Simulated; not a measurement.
# Ca3Lu: from a guess to a relaxed structure, part 3 of 3

Aim: relax a trial structure of Ca3Lu and see where it ends.

DFT PBE, scalar-relativistic, plane waves, PAW.

## (4) Relaxation on the finer mesh

The end of the coarse run is made exact in the group found at a tolerance of 0.06 Å and reduced to its primitive cell.

File input.yaml:

```yaml
crystal:
  lattice:
    - [6.261967383, 0.0, 0.0]
    - [-3.1309836915, 5.4230228314, 0.0]
    - [0.0, 0.0, 6.3474606489]
  atoms:
    - { symbol: Ca, position: [0.3333333333, 0.6666666667, 0.5] }
    - { symbol: Ca, position: [0.6666666667, 0.3333333333, 0.5] }
    - { symbol: Ca, position: [0.0, 0.0, 0.5] }
    - { symbol: Lu, position: [0.0, 0.0, 0.0] }
basis:
  ecutwfc: 420
kpoints:
  mp_grid: { grid: [12, 12, 8] }
hamiltonian:
  xc: pbe
scf:
  occupations: { method: gaussian, width: 0.1 }
output:
  forces: true
  stress: true
  eigenvalues: true
relax:
  adjacent_minimum: "off"
  f_tol: 0.01
  max_steps: 80
  cell: { stress_tol: 0.05 }
```

Run with:

```console
$ dft run input.yaml --threads 1 --pin off --max-ram 2560MiB --backend cpu --events-out ev --progress --plain --runs-dir out
```

Standard output, shortened:

```text
Warning: RAYON_NUM_THREADS=1 ignored (pool sized by the plan → 1); use --threads N
[...]
Pseudopotentials: kind: paw
Pseudopotential: Ca, paw, valence charge 10, recommended cutoff 420 eV (normal), Ca.paw
Pseudopotential: Lu, paw, valence charge 25, recommended cutoff 420 eV (normal), Lu.paw
Functional definition: PBE
[...]
Crystal: 4 atoms, lattice volume = 215.552 Å³
[...]
  cell:  # Å, volume = 216.0958 Å³
    - [6.267581927132748, 0.0, 0.0]
    - [-3.133790963566374, 5.427885169197189, 0.0]
    - [0.0, 0.0, 6.352075355931859]
  atoms:
    - { symbol: Ca, position: [0.3333333333333333, 0.6666666666666667, 0.5000000000000001] }
    - { symbol: Ca, position: [0.6666666666666667, 0.3333333333333333, 0.5000000000000001] }
    - { symbol: Ca, position: [1.0655546302972976e-36, -8.323583446935453e-37, 0.5000000000000001] }
    - { symbol: Lu, position: [3.432084178625498e-36, 1.017326865736556e-36, 0.0] }
```

It took 1.7 min on 1 thread of Intel Xeon at 2.70GHz, shared host; peak memory 0.81 GiB.

Step by step:

```csv
step,E - E(step 1) (eV/cell),largest force component (eV/Å),pressure (GPa),volume (Å³)
1,0.0000,0.0000,0.07,215.55
2,-0.0002,0.0000,0.04,216.10
3,-0.0002,0.0000,0.04,216.10
```

Step 1 is the start. Step 3 repeats the geometry before it on a plane-wave basis chosen anew for that cell, so its energy need not be comparable with the rows above.

|  | before | after | change |
| --- | --- | --- | --- |
| a (Å) | 6.262 | 6.268 | +0.1 % |
| b (Å) | 6.262 | 6.268 | +0.1 % |
| c (Å) | 6.347 | 6.352 | +0.1 % |
| volume (Å³/atom) | 53.89 | 54.02 | +0.3 % |
| shortest distance (Å) | 3.174 | 3.176 | +0.1 % |
| space group (0.01 Å) | P6/mmm | P6/mmm | same |

The run keeps the 24 symmetry operations of the start, so it could not have lowered the symmetry.

## (5) Changed: starting moments, n_extra_bands 16, spin_polarized true

File input.yaml:

```yaml
crystal:
  lattice:
    - [6.2675819271, 0.0, 0.0]
    - [-3.1337909636, 5.4278851692, 0.0]
    - [0.0, 0.0, 6.3520753559]
  atoms:
    - { symbol: Ca, position: [0.3333333333, 0.6666666667, 0.5], spin: 3.0 }
    - { symbol: Ca, position: [0.6666666667, 0.3333333333, 0.5], spin: 3.0 }
    - { symbol: Ca, position: [0.0, 0.0, 0.5], spin: 1.0 }
    - { symbol: Lu, position: [0.0, 0.0, 0.0], spin: 1.0 }
basis:
  ecutwfc: 420
kpoints:
  mp_grid: { grid: [12, 12, 8] }
hamiltonian:
  xc: pbe
scf:
  occupations: { method: gaussian, width: 0.1 }
  n_extra_bands: 16
output:
  forces: true
  eigenvalues: true
  stress: true
magnetization:
  spin_polarized: true
```

Run with:

```console
$ dft run input.yaml --threads 1 --pin off --max-ram 2560MiB --backend cpu --events-out ev --progress --plain --runs-dir out
```

Standard output:

```text
Warning: RAYON_NUM_THREADS=1 ignored (pool sized by the plan → 1); use --threads N
scf.n_extra_bands = 16 over 28 filled bands (N_el = 55.0): the run solves 44 bands
Engine: dft, x86_64-unknown-linux-gnu
Pseudopotentials: kind: paw
Pseudopotential: Ca, paw, valence charge 10, recommended cutoff 420 eV (normal), Ca.paw
Pseudopotential: Lu, paw, valence charge 25, recommended cutoff 420 eV (normal), Lu.paw
Functional definition: PBE
  parameter kappa = 0.804
  parameter beta = 0.06672455060314922
  exchange = pbe_x(kappa = kappa, mu = beta*pi^2/3)
  correlation = pbe_c(beta = beta)
Crystal: 4 atoms, lattice volume = 216.096 Å³
Basis set: ecut = 420 eV, 4233 PW (Γ), exchange–correlation on 90×90×90 points (8 copies of the dense FFT grid, shifted against one another)
Bands: 44, of which v1, the nominal top of the filled ones, is band 28 counted from 1 (27 counted from 0)
Symmetry: 24 space group operations
Space group: P6/mmm (ITA 191), of the structure as read, at distance tolerance 6.0e-5 Å
Magnetic group: BNS 191.233 (UNI 1463), of the structure as read, at distance tolerance 6.0e-5 Å
k-points: 95 of 1152
Non-local potential: Ca, projectors of the file, l = 0: 3, l = 1: 2, l = 2: 2
Non-local potential: Lu, projectors of the file, l = 0: 3, l = 1: 2, l = 2: 2, l = 3: 3
PAW form: soft (Blöchl's): semilocal exchange-correlation on the pseudo side does not see the compensation charge
PAW one-centre angular grid: Ca, 110 points (default); XC on 64 Gauss nodes
PAW one-centre angular grid: Lu, 590 points (default); XC on 64 Gauss nodes
Initial density: superposition of atomic densities (chi_scale 0.1, normalization cell)
Starting moments: Σ|m| = 8 μB on 4 of 4 sites
Initial wavefunctions: pseudopotential atomic-orbital guess
Functional: x = pbe(κ = 0.804, μ = 0.2195149727645171), c = pbe(β = 0.06672455060314922)
SCF iter   1: F=—  HF=-20176.734054 eV  |F-HF|=—  |Δ(HF+E_count)|=         —  Δρ=6.79e-2 (↑6.13e-2 ↓6.79e-2)  dr2=5.29e0  dr2_m=8.06e0  M=2.957 μB ∫|m|=2.959 μB  β_m=0.30  ethr=3.10e-3  ⟨swp⟩=12.5  Hψ=50065  notcnv=0
Mixer restart at iter 1: flushing history
preconditioner: auto → Kerker (q_TF=auto, 2.172 Å⁻¹)  [metal: Δε(μ)=0.006 eV  Ē_g=5.575 eV  σ=0.100 eV  W_gap=0.04  n_scr=28 (ndim 8)  ℏωp=12.1 eV  f_vac=0.067  D(μ)=6.39/eV (n_scr^D=52)]
spin=Collinear: Kerker preconditioning applied to the charge; magnetization (m = ρ↑ − ρ↓) channel mixes plain (no charge-response kernel on spin).
SCF iter   2: F=—  HF=-20177.910546 eV  |F-HF|=—  |Δ(HF+E_count)|=    1.18e0  Δρ=4.86e-2 (↑4.54e-2 ↓4.86e-2)  dr2=2.87e0  dr2_m=4.27e0  M=2.773 μB ∫|m|=2.774 μB  β_m=0.65  ethr=3.10e-3  ⟨swp⟩=2.6  Hψ=11468  notcnv=0  defer=1389
SCF iter   3: F=—  HF=-20179.232812 eV  |F-HF|=—  |Δ(HF+E_count)|=    1.32e0  Δρ=2.75e-3 (↑2.75e-3 ↓2.38e-3)  dr2=8.35e-2  dr2_m=5.41e-3  M=2.239 μB ∫|m|=2.239 μB  β_m=0.63  ethr=3.10e-3  ⟨swp⟩=3.8  Hψ=15020  notcnv=0  defer=1543
SCF iter   4: F=—  HF=-20179.242115 eV  |F-HF|=—  |Δ(HF+E_count)|=   9.30e-3  Δρ=2.77e-3 (↑2.77e-3 ↓2.04e-3)  dr2=6.92e-2  dr2_m=3.11e-3  M=2.192 μB ∫|m|=2.192 μB  β_m=0.56  ethr=1.52e-4  ⟨swp⟩=3.1  Hψ=18116  notcnv=0  defer=1540
SCF iter   5: F=—  HF=-20179.235142 eV  |F-HF|=—  |Δ(HF+E_count)|=   6.97e-3  Δρ=1.37e-3 (↑1.37e-3 ↓1.05e-3)  dr2=2.45e-2  dr2_m=1.18e-3  M=2.136 μB ∫|m|=2.138 μB  β_m=0.78  ethr=1.26e-4  ⟨swp⟩=2.0  Hψ=11626  notcnv=0  defer=1542
SCF iter   6: F=—  HF=-20179.240808 eV  |F-HF|=—  |Δ(HF+E_count)|=   5.67e-3  Δρ=4.50e-4 (↑3.08e-4 ↓4.50e-4)  dr2=4.16e-3  dr2_m=1.05e-4  M=2.037 μB ∫|m|=2.051 μB  β_m=0.89  ethr=4.45e-5  ⟨swp⟩=2.0  Hψ=9299  notcnv=0  defer=1567
SCF iter   7: F=—  HF=-20179.241397 eV  |F-HF|=—  |Δ(HF+E_count)|=   5.90e-4  Δρ=2.39e-4 (↑1.67e-4 ↓2.39e-4)  dr2=1.31e-3  dr2_m=2.55e-5  M=2.000 μB ∫|m|=2.021 μB  β_m=0.95  ethr=7.56e-6  ⟨swp⟩=2.0  Hψ=9753  notcnv=0  defer=1570
SCF iter   8: F=—  HF=-20179.241651 eV  |F-HF|=—  |Δ(HF+E_count)|=   2.54e-4  Δρ=8.05e-5 (↑8.05e-5 ↓7.10e-5)  dr2=1.24e-4  dr2_m=1.91e-6  M=1.976 μB ∫|m|=2.001 μB  β_m=0.97  ethr=2.39e-6  ⟨swp⟩=2.0  Hψ=10602  notcnv=0  defer=1570
SCF iter   9: F=—  HF=-20179.241697 eV  |F-HF|=—  |Δ(HF+E_count)|=   4.58e-5  Δρ=3.61e-5 (↑3.61e-5 ↓3.29e-5)  dr2=2.44e-5  dr2_m=3.86e-7  M=1.971 μB ∫|m|=1.997 μB  β_m=0.99  ethr=2.26e-7  ⟨swp⟩=2.0  Hψ=9433  notcnv=0  defer=1570
SCF iter  10: F=—  HF=-20179.241716 eV  |F-HF|=—  |Δ(HF+E_count)|=   1.89e-5  Δρ=1.42e-5 (↑1.17e-5 ↓1.42e-5)  dr2=1.47e-6  dr2_m=1.15e-7  M=1.972 μB ∫|m|=1.998 μB  β_m=0.99  ethr=4.44e-8  ⟨swp⟩=2.7  Hψ=11763  notcnv=0  defer=1570
SCF iter  11: F=—  HF=-20179.241718 eV  |F-HF|=—  |Δ(HF+E_count)|=   2.14e-6  Δρ=5.35e-6 (↑5.34e-6 ↓5.35e-6)  dr2=1.64e-7  dr2_m=4.37e-8  M=1.974 μB ∫|m|=2.000 μB  β_m=1.00  ethr=2.68e-9  ⟨swp⟩=2.0  Hψ=12216  notcnv=0  defer=1570
SCF iter  12: F=—  HF=-20179.241719 eV  |F-HF|=—  |Δ(HF+E_count)|=   5.09e-7  Δρ=2.91e-6 (↑2.91e-6 ↓2.68e-6)  dr2=3.71e-8  dr2_m=1.13e-8  M=1.975 μB ∫|m|=2.001 μB  β_m=1.00  ethr=2.97e-10  ⟨swp⟩=2.0  Hψ=12575  notcnv=0  defer=1570
SCF iter  13: F=—  HF=-20179.241719 eV  |F-HF|=—  |Δ(HF+E_count)|=   1.14e-7  Δρ=9.25e-7 (↑9.25e-7 ↓8.06e-7)  dr2=3.51e-9  dr2_m=1.02e-9  M=1.976 μB ∫|m|=2.001 μB  β_m=0.99  ethr=6.74e-11  ⟨swp⟩=2.1  Hψ=12795  notcnv=0  defer=1570
SCF iter  14: F=—  HF=-20179.241719 eV  |F-HF|=—  |Δ(HF+E_count)|=   1.11e-8  Δρ=7.73e-7 (↑7.73e-7 ↓6.73e-7)  dr2=4.04e-9  dr2_m=3.54e-10  M=1.976 μB ∫|m|=2.001 μB  β_m=0.99  ethr=6.38e-12  ⟨swp⟩=10.0  Hψ=43563  notcnv=0
SCF iter  15: F=-20179.241719 eV  HF=-20179.241719 eV  |F-HF|=3.38e-10  |Δ(HF+E_count)|=  2.29e-10  Δρ=1.79e-7 (↑1.52e-7 ↓1.79e-7)  dr2=2.52e-10  dr2_m=2.11e-11  M=1.976 μB ∫|m|=2.002 μB  ethr=6.38e-12  ⟨swp⟩=3.9  Hψ=20515  notcnv=0
SCF 1 converged in 15 iterations: F = -20179.241719 eV  dr2 = 2.52e-10
SCF converged after 15 iterations
Magnetization: 1.9759 μB (28.4879 up, 26.5121 down)
Absolute magnetization: 2.0101 μB (∫|ρ↑−ρ↓|, with the PAW one-centre terms)
Spin contamination: 0.0306 ħ² per cell (⟨S²⟩ above its minimum at these occupations)
Per-site moments (μB) at R_I (Å): [(0.07961998722489587, 1.4926684215257133), (0.07961998722489584, 1.4926684215257133), (0.1971190885222194, 1.310115542154375), (0.40469087562602735, 1.310115542154375)]
Free energy (F): -20179.241719 eV
Harris-Foulkes:  -20179.241719 eV  (|F-HF|=3.38e-10)
Internal energy: -20179.213211 eV  (E = F + TS)
E sigma→0 (E₀):  -20179.227465 eV
Entropy (-TS):   -0.028508 eV (-7.127 meV/atom)
Fermi energy:    3.953595 eV
--- Per-component energies (eV) ---
  E_band       = -837.094204
  E_kinetic    = 1238.802900
  E_local      = -12145.192512  (includes V_loc(G=0)·N_el)
  E_nonlocal   = 771.019424
  E_hartree    = 4949.889531
  E_xc         = -621.320590
  E_vxc        = -760.402618  (∫ρ·V_xc dr)
  E_paw        = -9949.532838  (= ΣΔE_a)
  E_vpaw       = 158.899252  (= ΣTr[D̂ρ^β])
  E_aug_tail   = 0.000016  (compensation charges beyond the density's cutoff)
  E_ewald      = -4422.879141
  E_smearing   = -0.028508  (= −TS)
  E_closure    = 0.000000  (closes the sum)
  Σ components = -20179.241719   (vs F -20179.241719, Δ=0.00e0)
--- Forces (eV/Å), atoms counted from 1 ---
  atom   1  Ca     0.00000000    -0.00000000     0.00000000
  atom   2  Ca    -0.00000000     0.00000000     0.00000000
  atom   3  Ca    -0.00000000     0.00000000     0.00000000
  atom   4  Lu     0.00000000    -0.00000000     0.00000000
  max |Σ_I F_I| component: 4.63e-18 eV/Å
--- Stress (GPa, compression-positive) ---
        0.262434       0.000000       0.000000
        0.000000       0.262434       0.000000
        0.000000       0.000000      -0.188606
  P = ⅓ Tr σ = 0.1121 GPa (1.121 kbar)
--- Band table (eV; the first three rows and the last of 190) ---
  k-point 0 ↑: bands = ["-54.0352", "-38.3029", "-38.2844", "-37.4327", "-24.7169", "-24.7169", "-24.6353", "-19.3251", "-19.3251", "-19.3069", "-19.2830", "-19.2294", "-19.2294", "-18.5205", "-18.4564", "-18.4564", "-2.6996", "-2.6992", "-2.6646", "-2.6646", "-2.6476", "-2.6476", "-2.6427", "-0.0115", "3.1624", "3.9117", "3.9750", "3.9750", "4.1494", "4.2434", "4.2434", "4.2900", "4.2900", "5.6425", "5.6425", "5.8255", "5.8255", "6.1608", "6.5306", "6.6062", "6.6062", "7.1519", "7.1519", "7.7109"]
  k-point 1 ↑: bands = ["-54.0352", "-38.3030", "-38.2844", "-37.4327", "-24.7168", "-24.7168", "-24.6341", "-19.3250", "-19.3250", "-19.3069", "-19.2830", "-19.2294", "-19.2294", "-18.5235", "-18.4564", "-18.4564", "-2.6996", "-2.6992", "-2.6646", "-2.6646", "-2.6477", "-2.6477", "-2.6433", "0.0605", "2.8553", "3.8790", "3.9383", "3.9383", "4.2722", "4.2722", "4.3794", "4.3794", "4.5477", "5.4533", "5.4533", "5.9881", "5.9881", "6.2194", "6.5673", "6.6009", "6.6009", "6.9814", "6.9814", "7.7212"]
  k-point 2 ↑: bands = ["-54.0352", "-38.3029", "-38.2844", "-37.4328", "-24.7168", "-24.7168", "-24.6313", "-19.3250", "-19.3250", "-19.3070", "-19.2830", "-19.2294", "-19.2294", "-18.5308", "-18.4566", "-18.4566", "-2.6996", "-2.6992", "-2.6646", "-2.6646", "-2.6481", "-2.6481", "-2.6447", "0.2697", "2.2708", "3.8849", "3.8849", "4.1307", "4.3572", "4.3572", "4.5790", "4.5790", "5.0125", "5.1898", "5.1898", "6.1782", "6.1782", "6.3840", "6.5811", "6.5811", "6.6314", "6.6337", "6.6337", "7.7045"]
  k-point 94 ↓: bands = ["-53.8748", "-38.2506", "-38.2506", "-37.3084", "-24.5220", "-24.5220", "-24.3134", "-19.3020", "-19.2421", "-19.2421", "-19.2378", "-19.2378", "-19.1722", "-18.3620", "-18.3512", "-18.3512", "-2.6776", "-2.6776", "-2.6134", "-2.6006", "-2.6006", "-2.5983", "-2.5983", "2.5271", "2.8505", "2.8505", "2.8901", "3.9400", "3.9400", "5.0148", "5.0148", "5.1422", "5.5840", "5.6127", "5.6127", "6.1769", "6.2382", "6.4178", "6.4178", "6.8299", "6.8299", "7.3591", "7.3706", "7.3706"]
```

Wall time 2.2 min (1 thread of Intel Xeon at 2.70GHz, shared host); peak memory 1.3 GiB.

| run | ending | energy change | pressure (GPa) | gap (eV) | abs. moment (μB) | force (eV/Å) | cycles | time |
| --- | --- | --- | --- | --- | --- | --- | --- | --- |
| step 4 | converged | 0 | 0.0 | 0.00 | 0.00 | 0.00 | - | 1.7 min |
| variant | converged | -10.2 meV/atom | 0.1 | 0.00 | 2.01 | 0.00 | 15 | 2.2 min |

Changing the spin polarisation and band count moves the energy by -10.2 meV/atom, and the absolute moment goes from 0.00 to 2.01 μB. The runs ended in different states; this one is the lower.

## (6) What came out

The summary covers parts 1 to 3. Changes of volume or cell count from the first structure of part 1.

| quantity | value |
| --- | --- |
| symmetry at the end (tolerance 0.05 Å) | space group P6/mmm (No. 191) |
| conventional cell | a = 6.268 Å, b = 6.268 Å, c = 6.352 Å, α = 90.00°, β = 90.00°, γ = 120.00° |
| volume | 54.02 Å³/atom |
| energy over the elements | +0.96 eV/atom |
| gap on the mesh | none (metal) |

In words: The space group P6/mmm (No. 191) is kept, and the volume per atom grows by 120.5 % from the first guess. With a positive formation energy it can't be a ground state. No finished test with a distortion of lower symmetry is shown, so the end may be a saddle point. The runs treat Lu without spin-orbit coupling.
